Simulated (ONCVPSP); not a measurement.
**An ONCV potential for actinium, from input to tests**

Do these settings give a usable potential? It is generated, then checked for transferability, scattering, ghosts and hardness.

The numbers are computed with ONCVPSP 4.0.1 (PBE, scalar-relativistic, spin-unpolarised reference atom).

## (1) Settings

The settings as typed:

```json
{
  "element": "actinium (Ac, Z = 89)",
  "type": "optimised norm-conserving Vanderbilt (ONCV)",
  "frozen core": "[Xe] 4f14 5d10",
  "valence charge": "11",
  "reference configuration": "6s2 6p6 6d1 7s2",
  "partial waves": "6s+7s: rc 2.30 bohr, ncon 4, nbas 8, qcut 4.6 1/bohr, 2 projectors; 6p: rc 1.95 bohr, ncon 3, nbas 6, qcut 3.6 1/bohr, 2 projectors, debl 0.9 Ha; 6d: rc 3.60 bohr, ncon 4, nbas 9, qcut 4.8 1/bohr, 2 projectors, debl 3.6 Ha; f scattering state at 0.09 Ha: rc 2.85 bohr, ncon 5, nbas 8, qcut 3.6 1/bohr, 2 projectors, debl 1.9 Ha",
  "local potential": "polynomial inside 1.95 bohr (lpopt 1, dvloc0 6 Ha)",
  "core correction": "Teter function, fcfact 5.25, rcfact 1.75"
}
```

The nodes and maxima of the atom's own shells, from an earlier all-electron run, set the scale for the radii.

All-electron outer shells of the reference configuration (PBE, scalar-relativistic, ld1.x):

| shell | level (eV) | outermost node (bohr) | outermost maximum (bohr) |
| --- | --- | --- | --- |
| 5d | -80.13 | 0.45 | 0.86 |
| 6s | -40.59 | 0.84 | 1.45 |
| 6p | -20.12 | 0.95 | 1.75 |
| 7s | -3.94 | 1.90 | 3.76 |
| 6d | -2.25 | 1.17 | 2.65 |
| 7p | -1.18 | 2.40 | 5.20 |

## (2) Generating the potential

Ac.dat

```
# ATOM AND REFERENCE CONFIGURATION
# atsym  z   nc   nv     iexc    psfile
  Ac 89.00   13    4        4      upf
#
#   n    l    f
    1    0    2.00
    2    0    2.00
    2    1    6.00
    3    0    2.00
    3    1    6.00
    3    2   10.00
    4    0    2.00
    4    1    6.00
    4    2   10.00
    4    3   14.00
    5    0    2.00
    5    1    6.00
    5    2   10.00
    6    0    2.00
    6    1    6.00
    6    2    1.00
    7    0    2.00
#
# PSEUDOPOTENTIAL AND OPTIMIZATION
# lmax
    3
#
#   l,   rc,      ep,       ncon, nbas, qcut
    0    2.30    0.00    4    8    4.60
    1    1.95    0.00    3    6    3.60
    2    3.60    0.00    4    9    4.80
    3    2.85    0.09    5    8    3.60
#
# LOCAL POTENTIAL
# lloc, lpopt,  rc(5),   dvloc0
    4    1    1.95    6.00
#
# VANDERBILT-KLEINMAN-BYLANDER PROJECTORs
# l, nproj, debl
    0    2    1.80
    1    2    0.90
    2    2    3.60
    3    2    1.90
#
# MODEL CORE CHARGE
# icmod, fcfact, rcfact
    3    5.25    1.75
#
# LOG DERIVATIVE ANALYSIS
# epsh1, epsh2, depsh
   -3.00    5.00    0.02
#
# OUTPUT GRID
# rlmax, drl
    6.00    0.01
#
# TEST CONFIGURATIONS
# ncnf
    4
# nvcnf
#   n    l    f
    4
    6    0    2.00
    6    1    6.00
    6    2    1.00
    7    0    1.00
#
    4
    6    0    2.00
    6    1    6.00
    6    2    1.00
    7    0    0.00
#
    4
    6    0    2.00
    6    1    6.00
    6    2    0.00
    7    0    0.00
#
    4
    6    0    2.00
    6    1    5.00
    6    2    1.00
    7    0    2.00
#
```

The run is started by

```sh
oncvpsp.x < Ac.dat > Ac.out
```

The output, Ac.out (without the consistency checks and plot data):

```text
ONCVPSP  (Optimized Norm-Conservinng Vanderbilt PSeudopotential)
scalar-relativistic version 4.0.1

#   n    l    f        energy (Ha)
    1    0    2.00    -3.9367596E+03
    2    0    2.00    -7.2674669E+02
    2    1    6.00    -6.0996297E+02
    3    0    2.00    -1.8122699E+02
    3    1    6.00    -1.4853843E+02
    3    2   10.00    -1.1881101E+02
    4    0    2.00    -4.5031285E+01
    4    1    6.00    -3.4345182E+01
    4    2   10.00    -2.3124342E+01
    4    3   14.00    -1.1052745E+01
    5    0    2.00    -9.6571554E+00
    5    1    6.00    -6.4360339E+00
    5    2   10.00    -2.9446859E+00
    6    0    2.00    -1.4915869E+00
    6    1    6.00    -7.3944880E-01
    6    2    1.00    -8.2770368E-02
    7    0    2.00    -1.4497874E-01

Reference configufation results
  iterations    26
  all-electron total energy (Ha)   -2.57038766D+04

Begin loop to  construct optimized pseudo wave functions
and semi-local pseudopoentials for all angular momenta

Calculating optimized projector #   1

 for l=   0

    Fraction of norm inside rc  0.909525
    Optimizing pswf for qcut=   4.60 a_B^-1,  ecut=  10.60 Ha
    Residual kinetic energy error=  6.72D-05 Ha

    Energy error per electron        Cutoff
         Ha          eV             Ha
         0.01000     0.27211        6.59
         0.00100     0.02721        8.54
         0.00010     0.00272       10.53
         0.00001     0.00027       29.97

Calculating optimized projector #   2

 for l=   0

    Fraction of norm inside rc  0.056619
    Optimizing pswf for qcut=   4.60 a_B^-1,  ecut=  10.60 Ha
    Residual kinetic energy error=  4.27D-05 Ha

    Energy error per electron        Cutoff
         Ha          eV             Ha
         0.01000     0.27211        5.26
         0.00100     0.02721        8.02
         0.00010     0.00272        9.90
         0.00001     0.00027       16.65

   Wellstate for l =  1  n =  7
     eigenvalue =   0.1606
     asymptotic potential =   0.6606
     half-point radius =  5.5884

Calculating optimized projector #   1

 for l=   1

    Fraction of norm inside rc  0.526755
    Optimizing pswf for qcut=   3.60 a_B^-1,  ecut=   6.48 Ha
    Residual kinetic energy error=  7.38D-03 Ha

    Energy error per electron        Cutoff
         Ha          eV             Ha
         0.01000     0.27211        5.65
         0.00100     0.02721       24.97
         0.00010     0.00272       41.72
         0.00001     0.00027       82.29

Calculating optimized projector #   2

 for l=   1

    Fraction of norm inside rc  0.100262
    Optimizing pswf for qcut=   3.60 a_B^-1,  ecut=   6.48 Ha
    Residual kinetic energy error=  3.42D-03 Ha

    Energy error per electron        Cutoff
         Ha          eV             Ha
         0.01000     0.27211        3.01
         0.00100     0.02721        9.31
         0.00010     0.00272       30.42
         0.00001     0.00027       62.09

   Wellstate for l =  2  n = 10
     eigenvalue =   3.5172
     asymptotic potential =   4.0172
     half-point radius =  5.6885

Calculating optimized projector #   1

 for l=   2

    Fraction of norm inside rc  0.595396
    Optimizing pswf for qcut=   4.80 a_B^-1,  ecut=  11.53 Ha
    Residual kinetic energy error=  5.38D-10 Ha

    Energy error per electron        Cutoff
         Ha          eV             Ha
         0.01000     0.27211        2.72
         0.00100     0.02721        3.93
         0.00010     0.00272        4.95
         0.00001     0.00027        5.86

Calculating optimized projector #   2

 for l=   2

    Fraction of norm inside rc  0.207787
    Optimizing pswf for qcut=   4.80 a_B^-1,  ecut=  11.53 Ha
    Residual kinetic energy error=  9.77D-06 Ha

    Energy error per electron        Cutoff
         Ha          eV             Ha
         0.01000     0.27211        5.59
         0.00100     0.02721        8.44
         0.00010     0.00272       10.72
         0.00001     0.00027       12.30

WARNING wellstate: localized bound state found for n= 5 l= 3
WARNING this state with energy  0.00110515
WARNING will be used for the first projector

   Wellstate for l =  3  n =  8
     eigenvalue =   1.9011
     asymptotic potential =   2.4011
     half-point radius =  5.7695

Calculating optimized projector #   1

 for l=   3

    Fraction of norm inside rc  0.780632
    Optimizing pswf for qcut=   3.59 a_B^-1,  ecut=   6.46 Ha
    Residual kinetic energy error=  2.33D-01 Ha

    Energy error per electron        Cutoff
         Ha          eV             Ha
         0.01000     0.27211       26.60
         0.00100     0.02721       31.85
         0.00010     0.00272       66.88

Calculating optimized projector #   2

 for l=   3

    Fraction of norm inside rc  0.214392
    Optimizing pswf for qcut=   3.59 a_B^-1,  ecut=   6.46 Ha
    Residual kinetic energy error=  5.50D-01 Ha

    Energy error per electron        Cutoff
         Ha          eV             Ha
         0.01000     0.27211       24.89
         0.00100     0.02721       37.45
         0.00010     0.00272       41.80
         0.00001     0.00027       45.12

Construct Vanderbilt / Kleinmman-Bylander projectors

B matrix Hermiticity error, ll=   0
   1   2    1.1322E-04

  Orthonormal projector coefficients  2.2279E+00 -3.8981E-01

B matrix Hermiticity error, ll=   1
   1   2    7.9757E-05

  Orthonormal projector coefficients  1.3720E+01  1.4542E+00

B matrix Hermiticity error, ll=   2
   1   2   -1.3242E-04

  Orthonormal projector coefficients  1.0147E+00  4.2587E-01

B matrix Hermiticity error, ll=   3
   1   2    1.3979E-04

  Orthonormal projector coefficients -4.5208E+00 -3.0647E+00

Model core correction analysis
  based on d2Exc/dn_idn_j

d2excae - all-electron derivatives

   -2.400553D-02   -1.917615D-02   -4.798651D-03   -1.555700D-03
   -1.917606D-02   -2.098696D-02   -9.596428D-03   -3.182762D-03
   -4.798462D-03   -9.596299D-03   -1.637827D-02   -1.598798D-02
   -1.555406D-03   -3.181890D-03   -1.598486D-02   -2.197228D-02

d2excps - pseudofunction derivatives with no core correction

   -3.585624D-02   -2.446477D-02   -6.093085D-03   -2.821244D-03
   -2.446624D-02   -2.302576D-02   -1.005693D-02   -3.778387D-03
   -6.093164D-03   -1.005680D-02   -1.630595D-02   -1.612151D-02
   -2.821316D-03   -3.777515D-03   -1.611838D-02   -2.212398D-02

rms 2nd derivative error    3.608195E-03

rmatch, rhocmatch    1.4066    2.4344

Teter function model core charge with specified parameters

d2excps - pseudofunction derivatives with core correction

   -1.646497D-02   -1.277167D-02   -3.882135D-03   -1.466400D-03
   -1.277166D-02   -1.361685D-02   -7.240142D-03   -3.018218D-03
   -3.882047D-03   -7.240118D-03   -1.415019D-02   -1.504853D-02
   -1.466251D-03   -3.017849D-03   -1.504589D-02   -2.095705D-02

rms 2nd derivative error    3.655689E-03

Pseudoatom total energy  -30.201356

Diagnostic tests using Vanderbilt-Kleinman-Bylander pseudopotentials
  1 or more projectors used as specified by nproj input data

   l    rcore       rmatch      e in        delta e   norm test  slope test

   0   2.3110872   2.3812568  -1.4915869  -0.0000000   1.0001325   1.0001321
   0   2.3110872   2.3812568  -0.1449787   0.0000017   1.0000294   1.0000258

   1   1.9546674   2.0140154  -0.7394488   0.0000845   1.0000803   1.0004055
   1   1.9546674   2.0140154   0.1605512   0.0001465   1.0002761   1.0002761

   2   3.6196359   3.7295359  -0.0827704   0.0000000   1.0000071   1.0000092
   2   3.6196359   3.7295359   3.5172296   0.0000537   1.0001147   1.0001147

   3   2.8664452   2.9534767   0.0011051   0.0000000   1.0001102   1.0001102
   3   2.8664452   2.9534767   1.9011052   0.0000055   1.0001069   1.0001069

 Testing for bound ghosts
   n   l    E NL Schr. Eq   E Basis Diag.   E Cutoff

   1   0       -1.491587       -1.491586     49.45
   2   0       -0.144977       -0.117004     49.45

   2   1       -0.739364       -0.739004     40.24

   3   2       -0.082770       -0.082247     33.81

 Testing for highly-localized positive-energy ghosts
       l    <radius>/rc     E Basis Diag.   E Cutoff

       1        0.810781       13.564501     40.24  WARNING - GHOST(+)

       1        0.816278       35.592980     40.24  WARNING - GHOST(+)

Test configuration 0

   n   l     f        eae           eps        diff
   1   0  2.0000-3936.75964276
   2   0  2.0000 -726.74668647
   2   1  6.0000 -609.96296862
   3   0  2.0000 -181.22699204
   3   1  6.0000 -148.53842503
   3   2 10.0000 -118.81100840
   4   0  2.0000  -45.03128508
   4   1  6.0000  -34.34518221
   4   2 10.0000  -23.12434158
   4   3 14.0000  -11.05274549
   5   0  2.0000   -9.65715540
   5   1  6.0000   -6.43603385
   5   2 10.0000   -2.94468589
   6   0  2.0000   -1.49158693   -1.49158695   -2.22D-08
   6   1  6.0000   -0.73944880   -0.73936426    8.45D-05
   6   2  1.0000   -0.08277037   -0.08277036    8.45D-09
   7   0  2.0000   -0.14497874   -0.14497701    1.73D-06

    Total energies and differences
      AE_ref= -2.57038766D+04  AE_tst= -2.57038766D+04  dif=  0.00D+00
      PS_ref= -3.02013558D+01  PS_tst= -3.02013558D+01  dif=  2.49D-14
      PSP excitation error= -2.49D-14

Test configuration 1

   n   l     f        eae           eps        diff
   1   0  2.0000-3936.97444227
   2   0  2.0000 -726.96091656
   2   1  6.0000 -610.17719622
   3   0  2.0000 -181.44124361
   3   1  6.0000 -148.75267554
   3   2 10.0000 -119.02522792
   4   0  2.0000  -45.24551349
   4   1  6.0000  -34.55939204
   4   2 10.0000  -23.33852785
   4   3 14.0000  -11.26693063
   5   0  2.0000   -9.87109469
   5   1  6.0000   -6.64983989
   5   2 10.0000   -3.15813610
   6   0  2.0000   -1.70407783   -1.70441057   -3.33D-04
   6   1  6.0000   -0.95085297   -0.95049176    3.61D-04
   6   2  1.0000   -0.27369279   -0.27410036   -4.08D-04
   7   0  1.0000   -0.31870128   -0.31974710   -1.05D-03

    Total energies and differences
      AE_ref= -2.57038766D+04  AE_tst= -2.57036466D+04  dif=  2.30D-01
      PS_ref= -3.02013558D+01  PS_tst= -2.99708836D+01  dif=  2.30D-01
      PSP excitation error= -4.38D-04

Test configuration 2

   n   l     f        eae           eps        diff
   1   0  2.0000-3937.22573634
   2   0  2.0000 -727.21147405
   2   1  6.0000 -610.42774363
   3   0  2.0000 -181.69177052
   3   1  6.0000 -149.00319744
   3   2 10.0000 -119.27572272
   4   0  2.0000  -45.49592035
   4   1  6.0000  -34.80975974
   4   2 10.0000  -23.58885545
   4   3 14.0000  -11.51725124
   5   0  2.0000  -10.12084807
   5   1  6.0000   -6.89931924
   5   2 10.0000   -3.40697541
   6   0  2.0000   -1.95050922   -1.95290889   -2.40D-03
   6   1  6.0000   -1.19388860   -1.19490611   -1.02D-03
   6   2  1.0000   -0.49092224   -0.49414616   -3.22D-03

    Total energies and differences
      AE_ref= -2.57038766D+04  AE_tst= -2.57032332D+04  dif=  6.43D-01
      PS_ref= -3.02013558D+01  PS_tst= -2.95546022D+01  dif=  6.47D-01
      PSP excitation error= -3.30D-03

Test configuration 3

psatom: WARNING lschvkbb convergence error n,l,iter=   3   2   4
ea(ii),et,emin,emax -8.951058E-02 -9.846163E-02 -9.846163E-02 -9.846163E-02
run_config: WARNING for fully non-local PS atom, stg. 1
 WARNING no output for configuration 4

Test configuration 4

   n   l     f        eae           eps        diff
   1   0  2.0000-3937.14052284
   2   0  2.0000 -727.12409038
   2   1  6.0000 -610.34061821
   3   0  2.0000 -181.60290001
   3   1  6.0000 -148.91433821
   3   2 10.0000 -119.18687183
   4   0  2.0000  -45.40597675
   4   1  6.0000  -34.71970931
   4   2 10.0000  -23.49869306
   4   3 14.0000  -11.42698721
   5   0  2.0000  -10.02805280
   5   1  6.0000   -6.80594346
   5   2 10.0000   -3.31166702
   6   0  2.0000   -1.83194014   -1.83579982   -3.86D-03
   6   1  5.0000   -1.05810544   -1.06172404   -3.62D-03
   6   2  1.0000   -0.33762436   -0.33889251   -1.27D-03
   7   0  2.0000   -0.36208881   -0.36147802    6.11D-04

    Total energies and differences
      AE_ref= -2.57038766D+04  AE_tst= -2.57029830D+04  dif=  8.94D-01
      PS_ref= -3.02013558D+01  PS_tst= -2.93053498D+01  dif=  8.96D-01
      PSP excitation error= -2.40D-03
```

Wall time 4.5 s (1 thread of Intel Xeon 6975P-C, shared host).

The projector energies used in the f channel were 0.001, 1.901 Ha; the program set a typed value aside.

All-electron and pseudo partial waves u(r) = r·R(r), from the program's wave files:

```
r (bohr)    6d AE   6d PS    6s AE   6s PS
   0.180   0.0387  0.0011   0.0575  0.0683
   0.360   0.1084  0.0082   0.0864  0.1569
   0.540  -0.1363  0.0265  -0.5094  0.2780
   0.720  -0.2517  0.0589  -0.3256  0.4289
   0.900  -0.2055  0.1058   0.1913  0.5917
   1.080  -0.0760  0.1652   0.6311  0.7389
   1.260   0.0749  0.2330   0.8780  0.8445
   1.440   0.2152  0.3040   0.9565  0.8923
   1.620   0.3318  0.3727   0.9233  0.8782
   1.800   0.4217  0.4343   0.8294  0.8103
   1.980   0.4865  0.4853   0.7105  0.7062
   2.160   0.5297  0.5238   0.5888  0.5885
   2.340   0.5555  0.5495   0.4764  0.4763
   2.520   0.5677  0.5634   0.3787  0.3786
   2.700   0.5697  0.5672   0.2970  0.2970
   2.880   0.5642  0.5630   0.2306  0.2305
   3.060   0.5533  0.5529   0.1776  0.1776
   3.240   0.5387  0.5386   0.1359  0.1359
   3.420   0.5215  0.5215   0.1035  0.1035
   3.600   0.5025  0.5025   0.0785  0.0785
   3.780   0.4824  0.4824   0.0594  0.0594
   3.960   0.4615  0.4615   0.0448  0.0448
   4.140   0.4402  0.4402   0.0337  0.0337
   4.320   0.4187  0.4187   0.0253  0.0253
   4.500   0.3974  0.3974   0.0189  0.0189
   4.680   0.3762  0.3762   0.0142  0.0141
```

Densities times 4π (e/bohr³); a dash where the program caps the true core:

```csv
r (bohr),pseudo valence,true core,model core
0.180,0.3581,–,12.57
0.540,1.007,–,10.97
0.900,1.978,–,8.329
1.260,2.391,5.371,5.457
1.620,2.14,0.7584,3.044
1.980,1.312,0.1048,1.414
2.340,0.6467,0.01457,0.5266
2.700,0.3228,0.002049,0.1467
3.060,0.1778,0.0002923,0.02621
3.420,0.1097,4.238e-05,0.001769
3.780,0.07346,6.228e-06,5.166e-05
4.140,0.05116,9.547e-07,0.000266
4.500,0.03601,1e-07,9e-05
```

## (3) Transferability, from the output's test configurations

1 test gave no usable energy difference (6s2 6p6 6d0 7s0).

The tests as a table, with energies relative to 6s2 6p6 6d1 7s2.

| valence configuration | charge | ΔE all-electron (eV) | error AE − PS (meV) |
| --- | --- | --- | --- |
| 6s2 6p6 6d1 7s1 | +1 | 6.260 | -12 |
| 6s2 6p6 6d1 7s0 | +2 | 17.509 | -90 |
| 6s2 6p5 6d1 7s2 | +1 | 24.316 | -65 |

## (4) Logarithmic derivatives

Taken from the files of the generation run. The phase is arctan(r·R′/R) of the radial function R, unwrapped, with energies in Ha. A pole is an energy at which the radial function vanishes at the test radius. The pseudo phase is shifted by a multiple of π to meet the all-electron one at the reference energy. Levels narrower than the energy grid can be missing from the poles. The last column is the largest difference on the grid between −0.5 and +0.5 Ha.

| channel | radius (bohr) | reference (Ha) | poles AE | poles PS | window around the reference with phases within 0.05 rad (Ha) | largest difference near zero (rad) |
| --- | --- | --- | --- | --- | --- | --- |
| s | 2.34 | -0.14 | -1.11, 4.18 | -1.11, 3.90 | below 4.7 | 0.000 |
| p | 1.98 | -0.74 | 1.14 | 1.14 | the whole range | 0.000 |
| d | 3.66 | -0.08 | -2.94, 0.20, 2.14 | 0.20, 2.08, 4.91 | -2.9 to 0.7 | 0.004 |
| f | 2.90 | 0.00 | 0.15, 2.35 | 0.15, 2.36 | below 3.4 | 0.000 |

Phases (rad) along the scan:

| E (Ha) | d AE | d PS | f AE | f PS |
| --- | --- | --- | --- | --- |
| -2.98 | 1.442 | -1.699 | 1.411 | 1.411 |
| -2.54 | -1.712 | -1.712 | 1.397 | 1.397 |
| -2.10 | -1.730 | -1.730 | 1.377 | 1.377 |
| -1.66 | -1.755 | -1.755 | 1.350 | 1.350 |
| -1.22 | -1.798 | -1.798 | 1.307 | 1.307 |
| -0.78 | -1.891 | -1.891 | 1.225 | 1.225 |
| -0.34 | -2.389 | -2.391 | 0.939 | 0.939 |
| 0.10 | -4.614 | -4.615 | -1.480 | -1.480 |
| 0.54 | -4.968 | -4.984 | -2.032 | -2.031 |
| 0.98 | -6.784 | -6.983 | -3.579 | -3.571 |
| 1.42 | -7.670 | -7.691 | -4.425 | -4.425 |
| 1.86 | -7.805 | -7.815 | -4.610 | -4.610 |
| 2.30 | -7.880 | -7.888 | -4.703 | -4.702 |
| 2.74 | -7.967 | -7.974 | -4.779 | -4.776 |
| 3.18 | -8.244 | -8.255 | -4.886 | -4.868 |
| 3.62 | -10.567 | -10.568 | -5.208 | -5.071 |
| 4.06 | -10.867 | -10.872 | -7.147 | -6.217 |
| 4.50 | -10.941 | -10.950 | -7.632 | -7.451 |
| 4.94 | -10.982 | -10.998 | -7.743 | -7.656 |

## (5) Convergence and ghost test

From the same output: the cutoffs (Ha) at which the residual kinetic energy of the hardest occupied pseudo-wave falls to 1 and 0.1 mHa per electron are 25 Ha and 42 Ha.

The program's own ghost test: no bound ghost flagged; GHOST(+) flagged for p at 369.1 eV, p at 968.5 eV.

Cutoff (Ha) at which the first wave of each channel reaches a given error (Ha per electron):

| error | s | p | d | f |
| --- | --- | --- | --- | --- |
| 1.0e-02 | 6.6 | 5.7 | 2.7 | 26.6 |
| 3.2e-03 | 7.7 | 12.6 | 3.4 | 29.5 |
| 1.0e-03 | 8.5 | 25.0 | 3.9 | 31.8 |
| 3.2e-04 | 9.4 | 29.6 | 4.5 | 34.6 |
| 1.0e-04 | 10.5 | 41.7 | 4.9 | 66.9 |

## (6) Outcome

| quantity | value |
| --- | --- |
| cutoffs for 1 and 0.1 mHa per electron, occupied waves | 25 Ha and 42 Ha |
| bound ghosts | none found |
| GHOST(+) flags | p at 369 eV (1 near or above the test basis's cutoff) |
| largest test error (AE − PS) | -90 meV, for 6s2 6p6 6d1 7s0 (1 test unsolved) |
| largest phase difference near zero energy, channels read | 0.004 rad |
| rms error of d²Exc/dn², without and with the model core | 3.61 and 3.66 mHa |
| projector energies reset by the program | f: 0.001, 1.901 Ha |

What this shows: The worst unpolarised test, 6s2 6p6 6d1 7s0, is off by 90 meV on 17.5 eV; by total energies transferability rates as fair where solved. Of the tests 1 gave no usable energy difference, which is a warning in itself. It counts as of middling hardness, with 25 Ha needed at the looser tolerance. At the looser tolerance the 6p wave is the slowest; 6s needs 9 Ha. That counts occupied waves only; other projectors can need more. It is free of bound ghosts as far as tested. Near zero energy the phases of the channels with partial waves agree within 0.004 rad. The program also flags highly localised states, GHOST(+) (p).
